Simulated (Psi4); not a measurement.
# Si2NH5F (SMILES F[SiH2]N[SiH2]) at UBLYP/6-31G(d) (spherical functions)

Aim: the vertical doublet–quartet gap of Si2NH5F at UBLYP/6-31G* (spherical functions), from 2 runs. 

Program for the calculation: Psi4 1.11.

**1. The structure to begin with**

Si2NH5F: 9 atoms, total charge 0, spin state doublet. SMILES: `F[SiH2]N[SiH2]`. The shape is that of a PBE0-D4/def2-TZVP optimisation. This is one conformer, not always the lowest.

Bond lengths: F1–Si2 1.600 Å, Si2–N3 1.712 Å, N3–Si4 1.736 Å, Si2–H5 1.480 Å, Si2–H6 1.477 Å, N3–H7 1.012 Å, Si4–H8 1.489 Å, Si4–H9 1.494 Å. Some angles: F1–Si2–N3 112.4°, Si2–N3–Si4 128.4°, F1–Si2–H5 106.1°, F1–Si2–H6 106.9°, N3–Si2–H5 109.2°, N3–Si2–H6 108.5°, Si2–N3–H7 115.7°, Si4–N3–H7 115.2°, N3–Si4–H8 106.6°, N3–Si4–H9 109.5°.

**2. Energy and forces at UBLYP/6-31G(d) (spherical functions)**

The input, job.in:

```
memory 2.2 GB

molecule molecule1 {
  0 2
  F     -1.778200     1.208900    -1.181800
  Si    -0.288000     1.123600    -0.604900
  N      0.241500    -0.491400    -0.403000
  Si     0.023600    -1.533600     0.967900
  H      0.576300     1.799100    -1.598800
  H     -0.302800     1.779800     0.718800
  H      0.600400    -0.942200    -1.234500
  H     -0.246300    -0.650000     2.136200
  H      1.261800    -2.340700     1.182700
  units angstrom
  symmetry c1
  no_reorient
  no_com
}

set {
  basis 6-31G*
  reference uks
  puream true
  e_convergence 1e-09
  d_convergence 1e-08
  scf_type pk
  dft_radial_points 99
  dft_spherical_points 590
  maxiter 100
}

e_tot, wfn = gradient("blyp", return_wfn=True)
oeprop(wfn, "DIPOLE", "MAYER_INDICES", "WIBERG_LOWDIN_INDICES")
print_variables()
```

Started as:

```console
$ psi4 -i job.in -o job.out -n 1
```

job.out (excerpt; [...] marks lines left out):

```text
[...]
  Running in c1 symmetry.
[...]
  Nuclear repulsion =  217.045251544568430
[...]
  Multiplicity = 2
[...]
  Nalpha       = 25
  Nbeta        = 24
[...]
    Number of basis functions: 74
[...]
   @UKS iter   1:  -736.12643423642191   -5.85756e-02   1.30146e-02 ADIIS/DIIS
[...]
   @UKS iter  13:  -736.54245711689919   -5.68434e-12   8.67836e-09 DIIS
[...]
   @S^2 Observed:                7.510259905E-01
[...]
    Orbital Energies [Eh]
    ---------------------
    Alpha Occupied:
       1A    -65.518042     2A    -65.484786     3A    -24.278855
       4A    -14.020767     5A     -5.093966     6A     -5.066492
       7A     -3.514370     8A     -3.512577     9A     -3.511291
      10A     -3.486750    11A     -3.485251    12A     -3.483758
      13A     -1.059320    14A     -0.780523    15A     -0.498910
      16A     -0.484819    17A     -0.414983    18A     -0.382554
      19A     -0.370099    20A     -0.355588    21A     -0.319461
      22A     -0.307973    23A     -0.287069    24A     -0.269948
      25A     -0.157222
    Alpha Virtual:
[...]
  @UKS Final Energy:  -736.54245711689919
   => Energetics <=
    Nuclear Repulsion Energy =            217.0452515445684298
    One-Electron Energy =               -1451.4058579124039170
    Two-Electron Energy =                 558.9567357453820478
    DFT Exchange-Correlation Energy =     -61.1385864944456685
    Empirical Dispersion Energy =           0.0000000000000000
    VV10 Nonlocal Energy =                  0.0000000000000000
    Total Energy =                       -736.5424571168991861
  UHF NO Occupations:
  HONO-2 :   23  A 1.9999381
  HONO-1 :   24  A 1.9996298
[...]
  -Total Gradient:
     Atom            X                  Y                   Z
    ------   -----------------  -----------------  -----------------
       1        0.020767969799    -0.001542448295     0.008393738938
       2       -0.007385818594    -0.012715470767    -0.003449001254
       3       -0.005678478237     0.000557536955     0.000511184050
       4        0.006928190631     0.011998149440    -0.009031413587
       5       -0.004306062278    -0.001638082267     0.002710300421
       6       -0.001747860653    -0.001323824293    -0.004174611049
       7       -0.004045946898     0.005101368172     0.009627584911
       8       -0.000112039970    -0.002568765056    -0.003482089419
       9       -0.004471596869     0.002099054849    -0.001144266021
[...]
 Multipole Moments:
 ------------------------------------------------------------------------------------
     Multipole            Electronic (a.u.)      Nuclear  (a.u.)        Total (a.u.)
 ------------------------------------------------------------------------------------
 L = 1.  Multiply by 2.5417464519 to convert [e a0] to [Debye]
 Dipole X            :         31.0317770          -30.4727786            0.5589984
 Dipole Y            :         -2.7237020            2.5441383           -0.1795638
 Dipole Z            :         13.3527615          -13.5508481           -0.1980866
 Magnitude           :                                                    0.6196456
[...]
```

It took 20 s on 1 thread of Intel Xeon 6975P-C (Granite Rapids), shared host; peak memory 1.2 GiB.

**3. The quartet**

The input, fh5nsi2.xyz:

```xyz
9
FH5NSi2
F     -1.778200     1.208900    -1.181800
Si    -0.288000     1.123600    -0.604900
N      0.241500    -0.491400    -0.403000
Si     0.023600    -1.533600     0.967900
H      0.576300     1.799100    -1.598800
H     -0.302800     1.779800     0.718800
H      0.600400    -0.942200    -1.234500
H     -0.246300    -0.650000     2.136200
H      1.261800    -2.340700     1.182700
```

The input, run.py:

```python
import numpy as np
from ase.calculators.psi4 import Psi4
from ase.io import read

a = read('fh5nsi2.xyz')
calc = Psi4(atoms=a, method='blyp', basis='6-31G*', memory='2200MB', num_threads=1, charge=0, multiplicity=4, label='calc', reference='uks')
calc.psi4.set_options({'puream': True, 'e_convergence': 1e-09, 'd_convergence': 1e-08, 'scf_type': 'pk', 'dft_radial_points': 99, 'dft_spherical_points': 590, 'maxiter': 100})
a.calc = calc

forces = a.get_forces()
print(f'energy: {a.get_potential_energy():.6f} eV')
print('forces / eV A^-1')
print(np.round(forces, 5))
```

Started as:

```console
$ python run.py
```

calc.dat (excerpt; [...] marks lines left out):

```text
[...]
  Running in c1 symmetry.
[...]
  Nuclear repulsion =  217.045251544568430
[...]
  Multiplicity = 4
[...]
  Nalpha       = 26
  Nbeta        = 23
[...]
    Number of basis functions: 74
[...]
   @UKS iter   1:  -735.72315692655263    3.44702e-01   1.38699e-02 ADIIS/DIIS
[...]
   @UKS iter  17:  -736.29194789747578   -1.81899e-12   2.89243e-09 DIIS
[...]
   @S^2 Observed:                3.752969743E+00
[...]
  @UKS Final Energy:  -736.29194789747578
   => Energetics <=
    Nuclear Repulsion Energy =            217.0452515445684298
    One-Electron Energy =               -1449.7524286824680075
    Two-Electron Energy =                 557.4890578934797531
    DFT Exchange-Correlation Energy =     -61.0738286530558696
    Empirical Dispersion Energy =           0.0000000000000000
    VV10 Nonlocal Energy =                  0.0000000000000000
    Total Energy =                       -736.2919478974757794
  UHF NO Occupations:
  HONO-2 :   24  A 1.0000000
  HONO-1 :   25  A 1.0000000
[...]
 Multipole Moments:
 ------------------------------------------------------------------------------------
     Multipole            Electronic (a.u.)      Nuclear  (a.u.)        Total (a.u.)
 ------------------------------------------------------------------------------------
 L = 1.  Multiply by 2.5417464519 to convert [e a0] to [Debye]
 Dipole X            :         -4.3065045            4.8875406            0.5810361
 Dipole Y            :          2.0527124           -1.6512751            0.4014373
 Dipole Z            :         -3.2041038            2.9265060           -0.2775978
 Magnitude           :                                                    0.7588250
[...]
  -Total Gradient:
     Atom            X                  Y                   Z
    ------   -----------------  -----------------  -----------------
       1        0.023676321979     0.004996527503     0.008318482901
       2       -0.004169725991    -0.072307831185     0.001390009460
       3       -0.012044081300    -0.008847347522     0.019607688172
       4        0.023926847563     0.061322312605    -0.065952642879
       5       -0.003466120844    -0.001047661930     0.000400914846
       6       -0.003770087752    -0.001580943277    -0.003927278981
       7       -0.015059440935     0.025099952820     0.043264707367
       8        0.002878064570    -0.002858317160    -0.002965055594
       9       -0.012022243290    -0.004808287936    -0.000175603964
[...]
```

On the terminal:

```text
energy: -20035.524421 eV
forces / eV A^-1
[[-1.21749 -0.25693 -0.42775]
 [ 0.21442  3.71822 -0.07148]
 [ 0.61933  0.45495 -1.00827]
 [-1.23037 -3.15332  3.39142]
 [ 0.17824  0.05387 -0.02062]
 [ 0.19387  0.0813   0.20195]
 [ 0.77439 -1.29069 -2.22476]
 [-0.148    0.14698  0.15247]
 [ 0.61821  0.24725  0.00903]]
```

It took 24 s on 1 thread of Intel Xeon 6975P-C (Granite Rapids), shared host; peak memory 1.2 GiB.

**4. Summary of results**

At UBLYP/6-31G* (spherical functions):

| quantity | value |
| --- | --- |
| doublet: total energy | -736.54246 Eh |
| doublet: dipole moment | 1.57 D |
| doublet: HOMO energy (highest over α and β) | -4.28 eV |
| doublet: LUMO energy (lowest over α and β) | -2.95 eV |
| doublet: ⟨S²⟩ | 0.751 |
| doublet: largest force on an atom | 1.155 eV/Å |
| quartet: total energy | -736.29195 Eh |
| quartet: dipole moment | 1.93 D |
| quartet: HOMO energy (highest over α and β) | -1.06 eV |
| quartet: ⟨S²⟩ | 3.753 |
| quartet: largest force on an atom | 4.792 eV/Å |
| vertical energy of the quartet above the doublet | 6.817 eV |

**Reading.** At this shape the quartet lies 6.82 eV (157 kcal/mol) above the doublet. The largest force (doublet) is 1.15 eV/Å: the shape isn't a stationary point for this species at this level. With no_com the log's rotational constants are taken about the origin, not the centre of mass, so they aren't the molecule's.
